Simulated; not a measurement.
# LiTi: a trial structure relaxed, part 2 of 3

Where does this trial cell of LiTi go when cell and atoms are let free?

DFT PBE, scalar-relativistic, plane waves, PAW. The steps go on from the part before.

## (4) Coarse relaxation, continued

The end of the coarse run is made exact in the group found at a tolerance of 0.06 Å and reduced to its primitive cell.

input.yaml reads:

```yaml
crystal:
  lattice:
    - [4.4966243618, 0.0, 0.0]
    - [-2.2483121809, 3.8941909286, 0.0]
    - [0.0, 0.0, 3.5728330619]
  atoms:
    - { symbol: Li, position: [0.0, 0.0, 0.0] }
    - { symbol: Li, position: [0.0, 0.0, 0.5] }
    - { symbol: Ti, position: [0.3333333333, 0.6666666667, 0.25] }
    - { symbol: Ti, position: [0.6666666667, 0.3333333333, 0.75] }
basis:
  ecutwfc: 420
kpoints:
  mp_grid: { grid: [6, 6, 6] }
hamiltonian:
  xc: pbe
scf:
  occupations: { method: gaussian, width: 0.1 }
  lower_state_search: "off"
output:
  forces: true
  stress: true
  eigenvalues: true
relax:
  adjacent_minimum: "off"
  f_tol: 0.04
  max_steps: 70
  cell: { stress_tol: 0.4 }
```

Run with:

```console
dft run input.yaml --threads 1 --pin off --max-ram 2048MiB --backend cpu --events-out ev --progress --plain --runs-dir out
```

The program printed (excerpt; [...] marks lines left out):

```text
[...]
relax step   4: F+E_penalty+E_count = -5405.76429278 eV  Δ(F+E_penalty+E_count) = +4.384e-5 eV  max|allowed force component| = 2.359e-16 eV/Å  Δτ_max = 0.0000 Å  P = +0.032 GPa  Ω = 61.968 Å³  stress off target by 3.37e-1 GPa  SCF on the basis re-selected at this cell (its energy is not [...]
SCF converged after 6 iterations
Free energy (F): -5405.764293 eV
[...]
E sigma→0 (E₀):  -5405.754494 eV
[...]
  cell:  # Å, volume = 61.9683 Å³
    - [4.529431358332116, 0.0, 0.0]
    - [-2.264715679166058, 3.9226026210134695, 0.0]
    - [0.0, 0.0, 3.4877978737393973]
  atoms:
    - { symbol: Li, position: [1.4367910462382387e-34, -1.362629190372838e-34, 0.0] }
    - { symbol: Li, position: [1.3877143489119169e-34, -1.362629190372838e-34, 0.49999999999999994] }
    - { symbol: Ti, position: [0.33333333333333337, 0.6666666666666669, 0.24999999999999997] }
    - { symbol: Ti, position: [0.6666666666666667, 0.33333333333333337, 0.75] }
```

It took 8.9 s on 1 thread of Arm Neoverse V1, shared host; peak memory 0.34 GiB.

## (5) Spin check on a coarse mesh

input.yaml reads:

```yaml
crystal:
  lattice:
    - [4.5294313583, 0.0, 0.0]
    - [-2.2647156792, 3.922602621, 0.0]
    - [0.0, 0.0, 3.4877978737]
  atoms:
    - { symbol: Li, position: [0.0, 0.0, 0.0] }
    - { symbol: Li, position: [0.0, 0.0, 0.5] }
    - { symbol: Ti, position: [0.3333333333, 0.6666666667, 0.25], spin: 1.0 }
    - { symbol: Ti, position: [0.6666666667, 0.3333333333, 0.75], spin: 1.0 }
basis:
  ecutwfc: 420
kpoints:
  mp_grid: { grid: [6, 6, 6] }
hamiltonian:
  xc: pbe
scf:
  occupations: { method: gaussian, width: 0.1 }
  lower_state_search: "off"
output:
  forces: true
  stress: true
  eigenvalues: true
  populations: true
magnetization:
  spin_polarized: true
```

Run with:

```console
dft run input.yaml --threads 1 --pin off --max-ram 2048MiB --backend cpu --events-out ev --progress --plain --runs-dir out
```

The program printed (excerpt; [...] marks lines left out):

```text
[...]
SCF converged after 17 iterations
Magnetization: -0.0000 μB (15.0000 up, 15.0000 down)
Absolute magnetization: 0.0000 μB (∫|ρ↑−ρ↓|, with the PAW one-centre terms)
Spin contamination: 0.0000 ħ² per cell (⟨S²⟩ above its minimum at these occupations)
[...]
  k-point 0 ↑: bands = ["-48.7724", "-48.7275", "-38.3026", "-37.4402", "-25.0546", "-25.0546", "-24.9775", "-24.9237", "-24.9237", "-24.8658", "3.3227", "7.0763", "7.0763", "7.1764", "8.9011", "8.9011", "9.1318", "9.1318", "9.7071", "10.3801"]
[...]
--- Löwdin populations: 4 sites ---
  site symbol       q [e]    m [muB]
     0     Li      2.6819     0.0000
     1     Li      2.6819     0.0000
     2     Ti     11.9220    -0.0000
     3     Ti     11.9220    -0.0000
  spilling = 0.026409 (of n_electrons = 30.000000)
```

It took 9.1 s on 1 thread of Arm Neoverse V1, shared host; peak memory 0.35 GiB.

Site by site:

```csv
atom,Löwdin electrons
Li1,2.68
Li2,2.68
Ti3,11.92
Ti4,11.92
```

The Löwdin counts miss 0.79 of the 30 electrons, which the atomic orbitals do not span, so they are no charges.

The same cell is solved with trial moments on Ti. The largest site moment that stays is 0.00 μB and the cell's total 0.00 μB. The workflow keeps spin only above 0.25 μB on a site, so the next run goes without spin.

(Part 2 of 3 ends here.)
